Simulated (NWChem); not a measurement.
**AlSiH4SClO (SMILES [SiH3][O][Al]([SH])[Cl]): levels of theory compared**

We compute a comparison of 4 runs (HF/STO-3G, HF/3-21G, B3LYP/6-31G*) of AlSiH4SClO. 

The results are computed with NWChem 7.3.0.

## 1. The molecule

The species is AlSiH4SClO (9 atoms), meant as a singlet with charge 0. As SMILES, `[SiH3][O][Al]([SH])[Cl]`. The coordinates come from a PBE0-D4/def2-TZVP relaxation. This is one conformer, not always the lowest.

Bond lengths: Si1–O2 1.629 Å, O2–Al3 1.668 Å, Al3–S4 2.161 Å, Al3–Cl5 2.081 Å, Si1–H6 1.486 Å, Si1–H7 1.486 Å, Si1–H8 1.486 Å, S4–H9 1.345 Å. Some angles: Si1–O2–Al3 165.9°, O2–Al3–S4 120.9°, O2–Al3–Cl5 120.6°, S4–Al3–Cl5 118.4°, O2–Si1–H6 110.2°, O2–Si1–H7 109.3°, O2–Si1–H8 109.9°, Al3–S4–H9 92.0°, H6–Si1–H7 109.1°, H6–Si1–H8 109.2°.

## 2. Energy and gradient at HF/STO-3G (run 1)

alclh4ossi.nw

```
start alclh4ossi
memory stack 880 mb heap 220 mb global 1100 mb
geometry noautosym nocenter noautoz
  Si   -1.749200   -0.032600    0.068500
  O    -0.122800    0.037600   -0.000700
  Al    1.474900    0.512700   -0.068800
  S     3.066900   -0.947500   -0.108100
  Cl    1.979700    2.531300   -0.117400
  H    -2.344900    0.812900   -0.998500
  H    -2.188400   -1.438900   -0.123800
  H    -2.220900    0.447500    1.393400
  H     2.193200   -1.969300   -0.061700
end
basis spherical bse
  * library STO-3G
end
scf
  thresh 1e-08
  maxiter 80
  noprint "final vectors analysis"
end
task scf gradient
```

Started as:

```
$ nwchem alclh4ossi.nw > alclh4ossi.out
```

Standard output:

```text
[...]
  functions       =    45
[...]
  wavefunction    = RHF
[...]
         Total SCF energy =  -1448.746482685562
      One-electron energy =  -2794.554261601999
      Two-electron energy =    956.170633184117
 Nuclear repulsion energy =    389.637145732320
        Time for solution =      2.3s
[...]
                         RHF ENERGY GRADIENTS
    atom               coordinates                        gradient
                 x          y          z           x          y          z
   1 Si     -3.305509  -0.061605   0.129446    0.018749  -0.003122  -0.000817
   2 O      -0.232058   0.071054  -0.001323   -0.048453  -0.011770   0.002086
   3 Al      2.787157   0.968863  -0.130013    0.030349   0.033222  -0.001707
   4 S       5.795601  -1.790515  -0.204279    0.034803  -0.013491  -0.001094
   5 Cl      3.741091   4.783463  -0.221854    0.003248   0.003332  -0.000176
   6 H      -4.431218   1.536158  -1.886891   -0.011292   0.017960  -0.022614
   7 H      -4.135476  -2.719127  -0.233948   -0.008994  -0.029773  -0.004088
   8 H      -4.196892   0.845652   2.633144   -0.008823   0.010216   0.027971
   9 H       4.144547  -3.721437  -0.116596   -0.009586  -0.006574   0.000441
[...]
```

It took 4.5 s on 1 thread of Intel Xeon 6975P-C (Granite Rapids), shared host; peak memory 0.096 GiB.

## 3. Energy and gradient at HF/3-21G (run 2)

test.nw

```
start test
memory 2200 mb
geometry noautosym nocenter noautoz
  Si   -1.749200   -0.032600    0.068500
  O    -0.122800    0.037600   -0.000700
  Al    1.474900    0.512700   -0.068800
  S     3.066900   -0.947500   -0.108100
  Cl    1.979700    2.531300   -0.117400
  H    -2.344900    0.812900   -0.998500
  H    -2.188400   -1.438900   -0.123800
  H    -2.220900    0.447500    1.393400
  H     2.193200   -1.969300   -0.061700
end
basis spherical bse
  * library 3-21G
end
scf
  thresh 1e-08
  maxiter 80
end
task scf gradient
```

Started as:

```
$ nwchem test.nw > test.out
```

Standard output:

```text
[...]
  functions       =    69
[...]
  wavefunction    = RHF
[...]
         Total SCF energy =  -1457.841143206294
      One-electron energy =  -2796.931564923818
      Two-electron energy =    949.453275985204
 Nuclear repulsion energy =    389.637145732320
        Time for solution =      2.6s
[...]
                         RHF ENERGY GRADIENTS
    atom               coordinates                        gradient
                 x          y          z           x          y          z
   1 Si     -3.305509  -0.061605   0.129446    0.022583   0.004146  -0.001408
   2 O      -0.232058   0.071054  -0.001323   -0.032234  -0.008644   0.001580
   3 Al      2.787157   0.968863  -0.130013    0.030193   0.016877  -0.001395
   4 S       5.795601  -1.790515  -0.204279   -0.014237   0.013420   0.000365
   5 Cl      3.741091   4.783463  -0.221854   -0.007999  -0.036025   0.000821
   6 H      -4.431218   1.536158  -1.886891    0.001105   0.000601  -0.000469
   7 H      -4.135476  -2.719127  -0.233948    0.001608  -0.000902  -0.000102
   8 H      -4.196892   0.845652   2.633144    0.001354   0.000353   0.000659
   9 H       4.144547  -3.721437  -0.116596   -0.002372   0.010174  -0.000051
[...]
```

Wall time 5.4 s (1 thread of Intel Xeon 6975P-C (Granite Rapids), shared host); peak memory 0.096 GiB.

Run 3 isn't shown in full; the table further down has it.

## 4. Energy and forces at B3LYP/6-31G(d) (spherical functions) (run 4)

run.py

```python
from ase import Atoms
from ase.calculators.nwchem import NWChem

mol = Atoms(['Si', 'O', 'Al', 'S', 'Cl', 'H', 'H', 'H', 'H'], positions=[
    [-1.749200, -0.032600, 0.068500],
    [-0.122800, 0.037600, -0.000700],
    [1.474900, 0.512700, -0.068800],
    [3.066900, -0.947500, -0.108100],
    [1.979700, 2.531300, -0.117400],
    [-2.344900, 0.812900, -0.998500],
    [-2.188400, -1.438900, -0.123800],
    [-2.220900, 0.447500, 1.393400],
    [2.193200, -1.969300, -0.061700],
])

calc = NWChem(
    label='alclh4ossi',
    theory='dft',
    memory='2200 mb',
    basis='6-31G*',
    basispar='spherical bse',
    dft={'xc': 'b3lyp', 'mult': '1', 'grid': 'fine', 'convergence': 'energy 1e-08', 'iterations': '100', 'mulliken': None},
)
mol.calc = calc

forces = mol.get_forces()
e = mol.get_potential_energy()
print(f"E = {e:.6f} eV")
print("forces (eV/A):")
for s, f in zip(mol.symbols, forces):
    print(f"{s:2s} {f[0]:10.5f} {f[1]:10.5f} {f[2]:10.5f}")
print("dipole (e A):", mol.get_dipole_moment().round(4))
```

Started as:

```
$ export ASE_NWCHEM_COMMAND="nwchem PREFIX.nwi > PREFIX.nwo"
$ python run.py
```

Standard output:

```text
E = -39950.123708 eV
forces (eV/A):
Si   -0.67430   -0.01969    0.03440
O     0.10495   -0.18008   -0.00437
Al    0.40937    0.10161   -0.01795
S     0.26236   -0.05754   -0.00946
Cl    0.10084    0.37955   -0.00941
H    -0.04715   -0.00067   -0.01080
H    -0.04011   -0.01538   -0.00159
H    -0.04649   -0.00381    0.01363
H    -0.06947   -0.20394    0.00555
dipole (e A): [-0.3086 -0.2842  0.0162]
```

The calculator wrote alclh4ossi.nwi:

```
title "alclh4ossi"

permanent_dir alclh4ossi

scratch_dir alclh4ossi

start alclh4ossi

geometry units angstrom nocenter noautosym noautoz
  Si -1.7492000000000001e+00 -3.2599999999999997e-02 6.8500000000000005e-02
  O  -1.2280000000000001e-01 3.7600000000000001e-02 -6.9999999999999999e-04
  Al 1.4749000000000001e+00 5.1270000000000004e-01 -6.8800000000000000e-02
  S  3.0669000000000000e+00 -9.4750000000000001e-01 -1.0810000000000000e-01
  Cl 1.9797000000000000e+00 2.5312999999999999e+00 -1.1740000000000000e-01
  H  -2.3449000000000000e+00 8.1289999999999996e-01 -9.9850000000000005e-01
  H  -2.1884000000000001e+00 -1.4389000000000001e+00 -1.2379999999999999e-01
  H  -2.2208999999999999e+00 4.4750000000000001e-01 1.3934000000000000e+00
  H  2.1932000000000000e+00 -1.9693000000000001e+00 -6.1699999999999998e-02
end

memory 2200 mb

basis spherical bse noprint
   * library 6-31G*
end

dft
  xc b3lyp
  mult 1
  grid fine
  convergence energy 1e-08
  iterations 100
  mulliken
end

task dft gradient
```

alclh4ossi.nwo (excerpt; [...] marks lines left out):

```text
[...]
         Total DFT energy =    -1468.139979068180
[...]
  wavefunction    = closed shell
                         DFT ENERGY GRADIENTS
    atom               coordinates                        gradient
                 x          y          z           x          y          z
   1 Si     -3.305509  -0.061605   0.129446    0.013113   0.000383  -0.000669
   2 O      -0.232058   0.071054  -0.001323   -0.002041   0.003502   0.000085
   3 Al      2.787157   0.968863  -0.130013   -0.007961  -0.001976   0.000349
[... 5 lines of this table left out ...]
   9 H       4.144547  -3.721437  -0.116596    0.001351   0.003966  -0.000108
[...]
```

It took 31 s on 1 thread of Intel Xeon 6975P-C (Granite Rapids), shared host; peak memory 0.13 GiB.

## 5. The series

```
run                               level  Cartesian functions  iteration cap   energy (Eh)  dipole moment (D)  largest force (eV/Å)  wall time
  1                           HF/STO-3G                   no             80  -1448.746483               3.25                 2.566      4.5 s
  2                            HF/3-21G                   no             80  -1457.841143               3.42                 1.898      5.4 s
  3  B3LYP/6-31G* (Cartesian functions)                  yes            100  -1468.150578                  –                 0.650       35 s
  4  B3LYP/6-31G* (spherical functions)                   no            100  -1468.139979               2.02                 0.675       31 s
```

## 6. Summary of results

| quantity | value |
| --- | --- |
| run 4: total energy | -1468.13998 Eh |
| run 4: dipole moment | 2.02 D |
| run 4: HOMO energy | -7.71 eV |
| run 4: LUMO energy | -1.09 eV |
| run 4: HOMO–LUMO gap | 6.61 eV |
| run 4: largest force on an atom | 0.675 eV/Å |

What this shows: Over runs 1, 2, 4 the dipole moment (its size) runs from 2.02 D (B3LYP/6-31G*) to 3.42 D (HF/3-21G). The two ends differ in method and basis. In run 1 the basis is minimal, so the values are rough. All runs together took 75 s, the longest 35 s.
